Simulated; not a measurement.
# SiSnGe2: the cost of one run

Computed with an electronic-structure code (DFT PBEsol, scalar-relativistic, plane waves, PAW, unless a step's input says otherwise).

3 further runs of the same task are left out: 3 set aside as unsound or not needed.

**1. The system as given**

Symmetry: R3m, No. 160, trigonal system. The conventional cell has a = 4.115 Å, b = 4.115 Å, c = 20.283 Å, α = 90.00°, β = 90.00°, γ = 120.00°. Si (site symmetry 3m) has 4 Ge at 2.39 to 2.48 Å in its first shell of neighbours. Sn (site symmetry 3m) has 4 Ge at 2.58 to 2.65 Å in its first shell of neighbours. Around Ge (site symmetry 3m) lie 1 Si at 2.39 Å and 3 Sn at 2.58 Å. Around Ge (site symmetry 3m) lie 3 Si at 2.48 Å and 1 Sn at 2.65 Å.

Structure file:

```
CELL_PARAMETERS angstrom
2.05725 1.18775 6.76096
-2.05725 1.18775 6.76096
0.00000 -2.37551 6.76096
ATOMIC_POSITIONS crystal
Si 0.00015 0.00015 0.00015
Sn 0.50071 0.50071 0.50071
Ge 0.11787 0.11787 0.11787
Ge 0.63127 0.63127 0.63127
```

This is a trial structure built by rule; it need not be a known or stable form of this composition.

This cell was relaxed beforehand with the same method: volume 24.78 Å³/atom, gap on the mesh none (metal).

The cell was built by a swap of Si by Sn on half of its sites in SiGe; it need not be the stable form of this composition.

**2. Optical spectrum**

input.yaml reads:

```yaml
crystal:
  lattice:
    - [2.0572516774, 1.1877548097, 6.7609628414]
    - [-2.0572516774, 1.1877548097, 6.7609628414]
    - [0.0, -2.3755096195, 6.7609628414]
  atoms:
    - { symbol: Si, position: [0.0001452617, 0.0001452617, 0.0001452617] }
    - { symbol: Sn, position: [0.5007078318, 0.5007078318, 0.5007078318] }
    - { symbol: Ge, position: [0.1178731302, 0.1178731302, 0.1178731302] }
    - { symbol: Ge, position: [0.6312737763, 0.6312737763, 0.6312737763] }
basis:
  ecutwfc: 420
kpoints:
  mp_grid: { grid: [12, 12, 12] }
hamiltonian:
  xc: pbesol
scf:
  occupations: { method: fermi_dirac, width: 0.15 }
  n_extra_bands: 16
output:
  eigenvalues: true
  optics: { e_range: [0, 14], sigma: 0.1, nscf_kmesh: { grid: [18, 18, 18] } }
checkpoint:
  read: start.run
  write: ck
  compress: false
  write_wavefunctions: false
  write_every: 100000
```

The run is started by

```console
dft run input.yaml --threads 2 --pin off --max-ram 6144MiB --backend cpu --events-out ev --progress --plain --runs-dir out
```

What time and memory should one allow on 2 threads of Arm Neoverse V2, shared host?

About 11 min, with a peak of 4.5 GiB.
